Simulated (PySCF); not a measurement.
# CdC⁺ (quartet) at other levels of theory, part 2 of 2

PySCF 2.14.0; each run moves one setting of the base script, with the edits that it forces. The steps go on from the part before.

## Step 4: Revtpss

Edit 2 changes functional: bp86 → revtpss.

input.py

```python
from pyscf import gto, dft

mol = gto.M(
    atom='Cd 0 0 0; C 0 0 2.321',
    basis='3-21g',
    charge=1,
    spin=3,
    symmetry=True,
    verbose=4,
)
mf = dft.UKS(mol, xc='revtpss')
mf.kernel()
mf.analyze()
print('orbital energies (hartree):', [e[max(0, n-3):n+3].round(4) for e, n in zip(mf.mo_energy, mol.nelec)])
```

Launch:

```
> OMP_NUM_THREADS=1 python input.py
```

Standard output:

```text
[lines on the frontier levels of each cycle are left out]
[... 47 set-up lines left out, the same as in an earlier log ...]
XC functionals = revtpss
    J. P. Perdew, A. Ruzsinszky, G. I. Csonka, L. A. Constantin, and J. Sun.,  Phys. Rev. Lett. 103, 026403 (2009)
    J. P. Perdew, A. Ruzsinszky, G. I. Csonka, L. A. Constantin, and J. Sun.,  Phys. Rev. Lett. 106, 179902 (2011)
    J. P. Perdew, A. Ruzsinszky, G. I. Csonka, L. A. Constantin, and J. Sun.,  Phys. Rev. Lett. 103, 026403 (2009)
    J. P. Perdew, A. Ruzsinszky, G. I. Csonka, L. A. Constantin, and J. Sun.,  Phys. Rev. Lett. 106, 179902 (2011)
[... 13 set-up lines left out, the same as in an earlier log ...]
init E= -5468.232893793

cycle= 1 E= -5478.46716225746  delta_E= -10.2  |g|= 0.194  |ddm|= 1.41

cycle= 2 E= -5478.48357907449  delta_E= -0.0164  |g|= 0.141  |ddm|= 0.382

cycle= 3 E= -5478.48736643508  delta_E= -0.00379  |g|= 0.0629  |ddm|= 0.239

cycle= 4 E= -5478.49015009652  delta_E= -0.00278  |g|= 0.0344  |ddm|= 0.22

cycle= 5 E= -5478.49147559412  delta_E= -0.00133  |g|= 0.00494  |ddm|= 0.0667

cycle= 6 E= -5478.49150558867  delta_E= -3e-05  |g|= 0.0011  |ddm|= 0.0098

cycle= 7 E= -5478.4915076508  delta_E= -2.06e-06  |g|= 0.00042  |ddm|= 0.00359

cycle= 8 E= -5478.49150789218  delta_E= -2.41e-07  |g|= 7.74e-05  |ddm|= 0.00141

cycle= 9 E= -5478.49150790041  delta_E= -8.23e-09  |g|= 4.52e-06  |ddm|= 0.000204

cycle= 10 E= -5478.49150790044  delta_E= -2.73e-11  |g|= 1.83e-06  |ddm|= 9.15e-06

Extra cycle  E= -5478.49150790042  delta_E= 1.09e-11  |g|= 1.7e-06  |ddm|= 3.59e-06
converged SCF energy = -5478.49150790042  <S^2> = 3.7562559  2S+1 = 4.0031267
**** SCF Summaries ****
Total Energy =                       -5478.491507900424949
Nuclear Repulsion Energy =              65.662661242981471
One-electron Energy =                -7683.369651217220962
Two-electron Energy =                 2139.215482073813746
Two-electron Coulomb Energy =         2293.974684110428825
DFT Exchange-Correlation Energy =     -154.759202036614937
TODO: total wave-function symmetry for Coov
alpha occupancy for each irrep:     A1  E1x  E1y  E2x  E2y
                                    14    6    6    0    0
beta  occupancy for each irrep:     A1  E1x  E1y  E2x  E2y
                                    13    5    5    0    0
**** MO energy ****
alpha MO #1 (A1 #1), energy= -938.283414703246 occ= 1
alpha MO #2 (A1 #2), energy= -136.990212879946 occ= 1
alpha MO #3 (E1x #1), energy= -127.17392550525 occ= 1
alpha MO #4 (E1y #1), energy= -127.17392550525 occ= 1
alpha MO #5 (A1 #3), energy= -127.17379431078 occ= 1
alpha MO #6 (A1 #4), energy= -25.875252215309 occ= 1
alpha MO #7 (E1x #2), energy= -21.7094673756893 occ= 1
alpha MO #8 (E1y #2), energy= -21.7094673756893 occ= 1
alpha MO #9 (A1 #5), energy= -21.7080015908318 occ= 1
alpha MO #10 (E2x #1), energy= -15.0494440388437 occ= 1
alpha MO #11 (E2y #1), energy= -15.0494440388437 occ= 1
alpha MO #12 (A1 #6), energy= -15.0485289073318 occ= 1
alpha MO #13 (E1x #3), energy= -15.0485268941557 occ= 1
alpha MO #14 (E1y #3), energy= -15.0485268941557 occ= 1
alpha MO #15 (A1 #7), energy= -10.2625724888313 occ= 1
alpha MO #16 (A1 #8), energy= -3.96748263456905 occ= 1
alpha MO #17 (A1 #9), energy= -2.64326544171997 occ= 1
alpha MO #18 (E1x #4), energy= -2.64261396159637 occ= 1
alpha MO #19 (E1y #4), energy= -2.64261396159637 occ= 1
alpha MO #20 (A1 #10), energy= -0.810603940296109 occ= 1
alpha MO #21 (E1x #5), energy= -0.792200583375853 occ= 1
alpha MO #22 (E1y #5), energy= -0.792200583375853 occ= 1
alpha MO #23 (E2x #2), energy= -0.790762965428847 occ= 1
alpha MO #24 (E2y #2), energy= -0.790762965428847 occ= 1
alpha MO #25 (A1 #11), energy= -0.732217374180563 occ= 1
alpha MO #26 (A1 #12), energy= -0.475922872829017 occ= 1
alpha MO #27 (E1x #6), energy= -0.408002394106086 occ= 1
alpha MO #28 (E1y #6), energy= -0.408002394106086 occ= 1
alpha MO #29 (A1 #13), energy= -0.372669631495941 occ= 0
alpha MO #30 (E1x #7), energy= -0.244174926740302 occ= 0
alpha MO #31 (E1y #7), energy= -0.244174926740302 occ= 0
alpha MO #32 (A1 #14), energy= -0.165179521477456 occ= 0
alpha MO #33 (A1 #15), energy= -0.108135375774113 occ= 0
alpha MO #34 (E1x #8), energy= -0.0553221778277235 occ= 0
alpha MO #35 (E1y #8), energy= -0.0553221778277235 occ= 0
alpha MO #36 (A1 #16), energy= -0.0318080136565533 occ= 0
alpha MO #37 (E1x #9), energy= 0.487761868266974 occ= 0
alpha MO #38 (E1y #9), energy= 0.487761868266974 occ= 0
alpha MO #39 (A1 #17), energy= 0.582670657091239 occ= 0
alpha MO #40 (A1 #18), energy= 0.88555290233674 occ= 0
alpha MO #41 (E2x #3), energy= 0.921360267108924 occ= 0
alpha MO #42 (E2y #3), energy= 0.921360267108924 occ= 0
alpha MO #43 (E1x #10), energy= 0.957804781959671 occ= 0
alpha MO #44 (E1y #10), energy= 0.957804781959671 occ= 0
alpha MO #45 (A1 #19), energy= 1.31351811224211 occ= 0
beta  MO #1 (A1 #1), energy= -938.282951687362 occ= 1
beta  MO #2 (A1 #2), energy= -136.990217191519 occ= 1
beta  MO #3 (A1 #3), energy= -127.17376984974 occ= 1
beta  MO #4 (E1x #1), energy= -127.17376278822 occ= 1
beta  MO #5 (E1y #1), energy= -127.17376278822 occ= 1
beta  MO #6 (A1 #4), energy= -25.8750152382858 occ= 1
beta  MO #7 (E1x #2), energy= -21.7092245607426 occ= 1
beta  MO #8 (E1y #2), energy= -21.7092245607426 occ= 1
beta  MO #9 (A1 #5), energy= -21.707653773079 occ= 1
beta  MO #10 (E2x #1), energy= -15.0493826032955 occ= 1
beta  MO #11 (E2y #1), energy= -15.0493826032955 occ= 1
beta  MO #12 (A1 #6), energy= -15.0484058326119 occ= 1
beta  MO #13 (E1x #3), energy= -15.0483061740206 occ= 1
beta  MO #14 (E1y #3), energy= -15.0483061740206 occ= 1
beta  MO #15 (A1 #7), energy= -10.2293175530039 occ= 1
beta  MO #16 (A1 #8), energy= -3.96710564684871 occ= 1
beta  MO #17 (A1 #9), energy= -2.64226831978877 occ= 1
beta  MO #18 (E1x #4), energy= -2.64175221800416 occ= 1
beta  MO #19 (E1y #4), energy= -2.64175221800416 occ= 1
beta  MO #20 (A1 #10), energy= -0.796719902857107 occ= 1
beta  MO #21 (E1x #5), energy= -0.786224161371646 occ= 1
beta  MO #22 (E1y #5), energy= -0.786224161371646 occ= 1
beta  MO #23 (E2x #2), energy= -0.784998675988799 occ= 1
beta  MO #24 (E2y #2), energy= -0.784998675988799 occ= 1
beta  MO #25 (A1 #11), energy= -0.62470379658846 occ= 1
beta  MO #26 (A1 #12), energy= -0.413937803030692 occ= 0
beta  MO #27 (A1 #13), energy= -0.295332049353322 occ= 0
beta  MO #28 (E1x #6), energy= -0.279378586155196 occ= 0
beta  MO #29 (E1y #6), energy= -0.279378586155196 occ= 0
beta  MO #30 (E1x #7), energy= -0.190980000414702 occ= 0
beta  MO #31 (E1y #7), energy= -0.190980000414702 occ= 0
beta  MO #32 (A1 #14), energy= -0.12947167028091 occ= 0
beta  MO #33 (A1 #15), energy= -0.0807256160367351 occ= 0
beta  MO #34 (E1x #8), energy= -0.0323727558199408 occ= 0
beta  MO #35 (E1y #8), energy= -0.0323727558199408 occ= 0
beta  MO #36 (A1 #16), energy= 0.00411953824650979 occ= 0
beta  MO #37 (E1x #9), energy= 0.617390683756887 occ= 0
beta  MO #38 (E1y #9), energy= 0.617390683756887 occ= 0
beta  MO #39 (A1 #17), energy= 0.6889813919838 occ= 0
beta  MO #40 (E2x #3), energy= 0.944610228216357 occ= 0
beta  MO #41 (E2y #3), energy= 0.944610228216357 occ= 0
beta  MO #42 (A1 #18), energy= 0.973551021464693 occ= 0
beta  MO #43 (E1x #10), energy= 0.985570301980473 occ= 0
beta  MO #44 (E1y #10), energy= 0.985570301980473 occ= 0
beta  MO #45 (A1 #19), energy= 1.41089191162914 occ= 0
 ** Mulliken pop alpha/beta on meta-lowdin orthogonal AOs **
 ** Mulliken pop       alpha | beta **
pop of  0 Cd 1s        1.00000 | 1.00000
pop of  0 Cd 2s        0.99999 | 0.99999
pop of  0 Cd 3s        0.99995 | 0.99990
pop of  0 Cd 4s        0.99987 | 0.99967
pop of  0 Cd 5s        0.63848 | 0.11228
pop of  0 Cd 6s        0.01215 | 0.00113
pop of  0 Cd 2px       1.00000 | 1.00000
pop of  0 Cd 2py       1.00000 | 1.00000
pop of  0 Cd 2pz       1.00000 | 1.00000
pop of  0 Cd 3px       0.99996 | 0.99996
pop of  0 Cd 3py       0.99996 | 0.99996
pop of  0 Cd 3pz       0.99996 | 0.99997
pop of  0 Cd 4px       0.99981 | 0.99984
pop of  0 Cd 4py       0.99981 | 0.99984
pop of  0 Cd 4pz       0.99979 | 0.99983
pop of  0 Cd 5px       0.03263 | 0.00014
pop of  0 Cd 5py       0.03263 | 0.00014
pop of  0 Cd 5pz       0.00200 | 0.00540
pop of  0 Cd 6px       0.00028 | 0.00009
pop of  0 Cd 6py       0.00028 | 0.00009
pop of  0 Cd 6pz       0.00060 | 0.00024
pop of  0 Cd 3dxy      0.99998 | 0.99998
pop of  0 Cd 3dyz      0.99998 | 0.99998
pop of  0 Cd 3dz^2     0.99997 | 0.99997
pop of  0 Cd 3dxz      0.99998 | 0.99998
pop of  0 Cd 3dx2-y2    0.99998 | 0.99998
pop of  0 Cd 4dxy      0.99979 | 0.99957
pop of  0 Cd 4dyz      0.99955 | 0.99774
pop of  0 Cd 4dz^2     0.98963 | 0.99222
pop of  0 Cd 4dxz      0.99955 | 0.99774
pop of  0 Cd 4dx2-y2    0.99979 | 0.99957
pop of  0 Cd 5dxy      0.00022 | 0.00045
pop of  0 Cd 5dyz      0.00037 | 0.00040
pop of  0 Cd 5dz^2     0.00017 | 0.00037
pop of  0 Cd 5dxz      0.00037 | 0.00040
pop of  0 Cd 5dx2-y2    0.00022 | 0.00045
pop of  1 C 1s        0.99985 | 0.99989
pop of  1 C 2s        0.98742 | 0.83661
pop of  1 C 3s        0.00122 | 0.00271
pop of  1 C 2px       0.96472 | 0.00181
pop of  1 C 2py       0.96472 | 0.00181
pop of  1 C 2pz       0.36820 | 0.04934
pop of  1 C 3px       0.00268 | 0.00004
pop of  1 C 3py       0.00268 | 0.00004
pop of  1 C 3pz       0.00076 | 0.00049
In total            28.00000 | 25.00000
 ** Mulliken atomic charges   ( Nelec_alpha | Nelec_beta ) **
charge of  0Cd =      1.18499  (    23.70774     23.10726 )
charge of  1C =     -0.18499  (     4.29226      1.89274 )

WARN: System has nonzero charge 1; the dipole moment is origin-dependent.
Location of origin: [0. 0. 0.]

Dipole moment(X, Y, Z, Debye):  0.00000,  0.00000, -1.43358
orbital energies (hartree): [array([-0.4759, -0.408 , -0.408 , -0.3727, -0.2442, -0.2442]), array([-0.785 , -0.785 , -0.6247, -0.4139, -0.2953, -0.2794])]
```

Wall time 4.7 s (1 thread of AMD EPYC 7R13, shared host).

Outcome: E(SCF) = -5478.491508 Eh, 10 cycles, ⟨S²⟩ = 3.756.

## Step 5: Pw91

Edit 3 changes functional: bp86 → pw91.

input.py

```python
from pyscf import gto, dft

mol = gto.M(
    atom='Cd 0 0 0; C 0 0 2.321',
    basis='3-21g',
    charge=1,
    spin=3,
    symmetry=True,
    verbose=4,
)
mf = dft.UKS(mol, xc='pw91')
mf.kernel()
mf.analyze()
print('orbital energies (hartree):', [e[max(0, n-3):n+3].round(4) for e, n in zip(mf.mo_energy, mol.nelec)])
```

Launch:

```
> OMP_NUM_THREADS=1 python input.py
```

Standard output:

```text
[lines on the frontier levels of each cycle are left out]
[... 47 set-up lines left out, the same as in an earlier log ...]
XC functionals = pw91
    J. P. Perdew. In P. Ziesche and H. Eschrig, editors, Proceedings of the 75. WE-Heraeus-Seminar and 21st Annual International Symposium on Electronic Structure of Solids, 11. Berlin, 1991. Akademie Verlag.
    J. P. Perdew, J. A. Chevary, S. H. Vosko, K. A. Jackson, M. R. Pederson, D. J. Singh, and C. Fiolhais.,  Phys. Rev. B 46, 6671 (1992)
    J. P. Perdew, J. A. Chevary, S. H. Vosko, K. A. Jackson, M. R. Pederson, D. J. Singh, and C. Fiolhais.,  Phys. Rev. B 48, 4978 (1993)
    J. P. Perdew. In P. Ziesche and H. Eschrig, editors, Proceedings of the 75. WE-Heraeus-Seminar and 21st Annual International Symposium on Electronic Structure of Solids, 11. Berlin, 1991. Akademie Verlag.
    J. P. Perdew, J. A. Chevary, S. H. Vosko, K. A. Jackson, M. R. Pederson, D. J. Singh, and C. Fiolhais.,  Phys. Rev. B 46, 6671 (1992)
    J. P. Perdew, J. A. Chevary, S. H. Vosko, K. A. Jackson, M. R. Pederson, D. J. Singh, and C. Fiolhais.,  Phys. Rev. B 48, 4978 (1993)
[... 13 set-up lines left out, the same as in an earlier log ...]
init E= -5469.7559811147

cycle= 1 E= -5479.95261462064  delta_E= -10.2  |g|= 0.197  |ddm|=  1.4

cycle= 2 E= -5479.96813141889  delta_E= -0.0155  |g|= 0.148  |ddm|= 0.414

cycle= 3 E= -5479.97278384068  delta_E= -0.00465  |g|= 0.0574  |ddm|= 0.197

cycle= 4 E= -5479.9743119047  delta_E= -0.00153  |g|= 0.0405  |ddm|= 0.219

cycle= 5 E= -5479.97614333078  delta_E= -0.00183  |g|= 0.00492  |ddm|= 0.0757

cycle= 6 E= -5479.97617679528  delta_E= -3.35e-05  |g|= 0.00109  |ddm|= 0.0111

cycle= 7 E= -5479.97617879385  delta_E= -2e-06  |g|= 0.000495  |ddm|= 0.00379

cycle= 8 E= -5479.97617912306  delta_E= -3.29e-07  |g|= 7.64e-05  |ddm|= 0.00152

cycle= 9 E= -5479.97617913139  delta_E= -8.33e-09  |g|= 2.49e-06  |ddm|= 0.000201

cycle= 10 E= -5479.97617913141  delta_E= -2.18e-11  |g|= 8.86e-07  |ddm|= 7.28e-06

Extra cycle  E= -5479.97617913139  delta_E= 2.18e-11  |g|= 1.71e-06  |ddm|= 4.61e-06
converged SCF energy = -5479.97617913139  <S^2> = 3.7540832  2S+1 = 4.0020411
**** SCF Summaries ****
Total Energy =                       -5479.976179131393110
Nuclear Repulsion Energy =              65.662661242981471
One-electron Energy =                -7683.352720713597591
Two-electron Energy =                 2137.713880339222214
Two-electron Coulomb Energy =         2293.950562758339856
DFT Exchange-Correlation Energy =     -156.236682419117784
TODO: total wave-function symmetry for Coov
alpha occupancy for each irrep:     A1  E1x  E1y  E2x  E2y
                                    14    6    6    0    0
beta  occupancy for each irrep:     A1  E1x  E1y  E2x  E2y
                                    13    5    5    0    0
**** MO energy ****
alpha MO #1 (A1 #1), energy= -937.430736978818 occ= 1
alpha MO #2 (A1 #2), energy= -136.898186343939 occ= 1
alpha MO #3 (E1x #1), energy= -127.243744368988 occ= 1
alpha MO #4 (E1y #1), energy= -127.243744368988 occ= 1
alpha MO #5 (A1 #3), energy= -127.243720242174 occ= 1
alpha MO #6 (A1 #4), energy= -25.8037384625232 occ= 1
alpha MO #7 (E1x #2), energy= -21.6934680694175 occ= 1
alpha MO #8 (E1y #2), energy= -21.6934680694175 occ= 1
alpha MO #9 (A1 #5), energy= -21.6922232481241 occ= 1
alpha MO #10 (E2x #1), energy= -15.0685660868199 occ= 1
alpha MO #11 (E2y #1), energy= -15.0685660868199 occ= 1
alpha MO #12 (A1 #6), energy= -15.0677863541894 occ= 1
alpha MO #13 (E1x #3), energy= -15.0677554706251 occ= 1
alpha MO #14 (E1y #3), energy= -15.0677554706251 occ= 1
alpha MO #15 (A1 #7), energy= -10.1608086778234 occ= 1
alpha MO #16 (A1 #8), energy= -3.94374417911827 occ= 1
alpha MO #17 (A1 #9), energy= -2.63124667536122 occ= 1
alpha MO #18 (E1x #4), energy= -2.63024034873156 occ= 1
alpha MO #19 (E1y #4), energy= -2.63024034873156 occ= 1
alpha MO #20 (A1 #10), energy= -0.811311644941779 occ= 1
alpha MO #21 (E1x #5), energy= -0.795313834453872 occ= 1
alpha MO #22 (E1y #5), energy= -0.795313834453872 occ= 1
alpha MO #23 (E2x #2), energy= -0.793620489731435 occ= 1
alpha MO #24 (E2y #2), energy= -0.793620489731435 occ= 1
alpha MO #25 (A1 #11), energy= -0.719694829069048 occ= 1
alpha MO #26 (A1 #12), energy= -0.485448724360899 occ= 1
alpha MO #27 (E1x #6), energy= -0.408220895683794 occ= 1
alpha MO #28 (E1y #6), energy= -0.408220895683794 occ= 1
alpha MO #29 (A1 #13), energy= -0.386269879484313 occ= 0
alpha MO #30 (E1x #7), energy= -0.256326878109 occ= 0
alpha MO #31 (E1y #7), energy= -0.256326878109 occ= 0
alpha MO #32 (A1 #14), energy= -0.179011737367255 occ= 0
alpha MO #33 (A1 #15), energy= -0.119329674891095 occ= 0
alpha MO #34 (E1x #8), energy= -0.0607656410231154 occ= 0
alpha MO #35 (E1y #8), energy= -0.0607656410231154 occ= 0
alpha MO #36 (A1 #16), energy= -0.0405591062716395 occ= 0
alpha MO #37 (E1x #9), energy= 0.446211068830752 occ= 0
alpha MO #38 (E1y #9), energy= 0.446211068830752 occ= 0
alpha MO #39 (A1 #17), energy= 0.543997044596034 occ= 0
alpha MO #40 (A1 #18), energy= 0.851680672567976 occ= 0
alpha MO #41 (E2x #3), energy= 0.893089479460326 occ= 0
alpha MO #42 (E2y #3), energy= 0.893089479460326 occ= 0
alpha MO #43 (E1x #10), energy= 0.928338338368264 occ= 0
alpha MO #44 (E1y #10), energy= 0.928338338368264 occ= 0
alpha MO #45 (A1 #19), energy= 1.2706551032527 occ= 0
beta  MO #1 (A1 #1), energy= -937.430279133998 occ= 1
beta  MO #2 (A1 #2), energy= -136.898211537961 occ= 1
beta  MO #3 (A1 #3), energy= -127.243681550583 occ= 1
beta  MO #4 (E1x #1), energy= -127.243610666913 occ= 1
beta  MO #5 (E1y #1), energy= -127.243610666913 occ= 1
beta  MO #6 (A1 #4), energy= -25.8033957977828 occ= 1
beta  MO #7 (E1x #2), energy= -21.693154067655 occ= 1
beta  MO #8 (E1y #2), energy= -21.693154067655 occ= 1
beta  MO #9 (A1 #5), energy= -21.6917614643675 occ= 1
beta  MO #10 (E2x #1), energy= -15.0684290576772 occ= 1
beta  MO #11 (E2y #1), energy= -15.0684290576772 occ= 1
beta  MO #12 (A1 #6), energy= -15.0675727436424 occ= 1
beta  MO #13 (E1x #3), energy= -15.0674471009904 occ= 1
beta  MO #14 (E1y #3), energy= -15.0674471009904 occ= 1
beta  MO #15 (A1 #7), energy= -10.1277786384181 occ= 1
beta  MO #16 (A1 #8), energy= -3.94292574350614 occ= 1
beta  MO #17 (A1 #9), energy= -2.62988081101734 occ= 1
beta  MO #18 (E1x #4), energy= -2.62899917480037 occ= 1
beta  MO #19 (E1y #4), energy= -2.62899917480037 occ= 1
beta  MO #20 (A1 #10), energy= -0.800280487421257 occ= 1
beta  MO #21 (E1x #5), energy= -0.7898940850266 occ= 1
beta  MO #22 (E1y #5), energy= -0.7898940850266 occ= 1
beta  MO #23 (E2x #2), energy= -0.788303782863976 occ= 1
beta  MO #24 (E2y #2), energy= -0.788303782863976 occ= 1
beta  MO #25 (A1 #11), energy= -0.620927253022083 occ= 1
beta  MO #26 (A1 #12), energy= -0.431573331910998 occ= 0
beta  MO #27 (A1 #13), energy= -0.315963902334727 occ= 0
beta  MO #28 (E1x #6), energy= -0.298920800373923 occ= 0
beta  MO #29 (E1y #6), energy= -0.298920800373923 occ= 0
beta  MO #30 (E1x #7), energy= -0.212094963354785 occ= 0
beta  MO #31 (E1y #7), energy= -0.212094963354785 occ= 0
beta  MO #32 (A1 #14), energy= -0.139861742603362 occ= 0
beta  MO #33 (A1 #15), energy= -0.0771592913741426 occ= 0
beta  MO #34 (E1x #8), energy= -0.0291681589704418 occ= 0
beta  MO #35 (E1y #8), energy= -0.0291681589704418 occ= 0
beta  MO #36 (A1 #16), energy= -0.00504468130282865 occ= 0
beta  MO #37 (E1x #9), energy= 0.54558011983612 occ= 0
beta  MO #38 (E1y #9), energy= 0.54558011983612 occ= 0
beta  MO #39 (A1 #17), energy= 0.618269644419187 occ= 0
beta  MO #40 (E2x #3), energy= 0.914001447314445 occ= 0
beta  MO #41 (E2y #3), energy= 0.914001447314445 occ= 0
beta  MO #42 (A1 #18), energy= 0.914515037159356 occ= 0
beta  MO #43 (E1x #10), energy= 0.952278930619382 occ= 0
beta  MO #44 (E1y #10), energy= 0.952278930619382 occ= 0
beta  MO #45 (A1 #19), energy= 1.32904836362607 occ= 0
 ** Mulliken pop alpha/beta on meta-lowdin orthogonal AOs **
 ** Mulliken pop       alpha | beta **
pop of  0 Cd 1s        1.00000 | 1.00000
pop of  0 Cd 2s        0.99999 | 0.99999
pop of  0 Cd 3s        0.99995 | 0.99989
pop of  0 Cd 4s        0.99989 | 0.99972
pop of  0 Cd 5s        0.64080 | 0.12502
pop of  0 Cd 6s        0.01236 | 0.00140
pop of  0 Cd 2px       1.00000 | 1.00000
pop of  0 Cd 2py       1.00000 | 1.00000
pop of  0 Cd 2pz       1.00000 | 1.00000
pop of  0 Cd 3px       0.99996 | 0.99996
pop of  0 Cd 3py       0.99996 | 0.99996
pop of  0 Cd 3pz       0.99996 | 0.99997
pop of  0 Cd 4px       0.99984 | 0.99986
pop of  0 Cd 4py       0.99984 | 0.99986
pop of  0 Cd 4pz       0.99981 | 0.99984
pop of  0 Cd 5px       0.03659 | 0.00014
pop of  0 Cd 5py       0.03659 | 0.00014
pop of  0 Cd 5pz       0.00215 | 0.00555
pop of  0 Cd 6px       0.00025 | 0.00008
pop of  0 Cd 6py       0.00025 | 0.00008
pop of  0 Cd 6pz       0.00051 | 0.00025
pop of  0 Cd 3dxy      0.99999 | 0.99999
pop of  0 Cd 3dyz      0.99998 | 0.99998
pop of  0 Cd 3dz^2     0.99997 | 0.99997
pop of  0 Cd 3dxz      0.99998 | 0.99998
pop of  0 Cd 3dx2-y2    0.99999 | 0.99999
pop of  0 Cd 4dxy      0.99981 | 0.99961
pop of  0 Cd 4dyz      0.99953 | 0.99774
pop of  0 Cd 4dz^2     0.98946 | 0.99188
pop of  0 Cd 4dxz      0.99953 | 0.99774
pop of  0 Cd 4dx2-y2    0.99981 | 0.99961
pop of  0 Cd 5dxy      0.00021 | 0.00040
pop of  0 Cd 5dyz      0.00033 | 0.00035
pop of  0 Cd 5dz^2     0.00016 | 0.00031
pop of  0 Cd 5dxz      0.00033 | 0.00035
pop of  0 Cd 5dx2-y2    0.00021 | 0.00040
pop of  1 C 1s        0.99980 | 0.99983
pop of  1 C 2s        0.98716 | 0.82547
pop of  1 C 3s        0.00146 | 0.00201
pop of  1 C 2px       0.96154 | 0.00185
pop of  1 C 2py       0.96154 | 0.00185
pop of  1 C 2pz       0.36588 | 0.04850
pop of  1 C 3px       0.00198 | 0.00004
pop of  1 C 3py       0.00198 | 0.00004
pop of  1 C 3pz       0.00068 | 0.00041
In total            28.00000 | 25.00000
 ** Mulliken atomic charges   ( Nelec_alpha | Nelec_beta ) **
charge of  0Cd =      1.16200  (    23.71800     23.12001 )
charge of  1C =     -0.16200  (     4.28200      1.87999 )

WARN: System has nonzero charge 1; the dipole moment is origin-dependent.
Location of origin: [0. 0. 0.]

Dipole moment(X, Y, Z, Debye):  0.00000,  0.00000, -1.15131
orbital energies (hartree): [array([-0.4854, -0.4082, -0.4082, -0.3863, -0.2563, -0.2563]), array([-0.7883, -0.7883, -0.6209, -0.4316, -0.316 , -0.2989])]
```

It took 2.6 s on 1 thread of AMD EPYC 7R13, shared host.

Outcome: E(SCF) = -5479.976179 Eh, 10 cycles, ⟨S²⟩ = 3.754.

## Step 6: Comparison

This closing draws on all 2 parts.

```tsv
run	E(SCF) (hartree)	from base (eV)	cycles	gap, α spin (eV)
base	-5480.167978	0	10	0.59
pbe	-5479.117556	not comparable	10	0.57
revtpss	-5478.491508	not comparable	10	0.96
pw91	-5479.976179	not comparable	10	0.60
```

Wall time on 1 thread of AMD EPYC 7R13, shared host, start-up included: base 3.4 s; pbe 2.2 s; revtpss 4.7 s; pw91 2.6 s.

A lower total energy from another functional means nothing by itself.
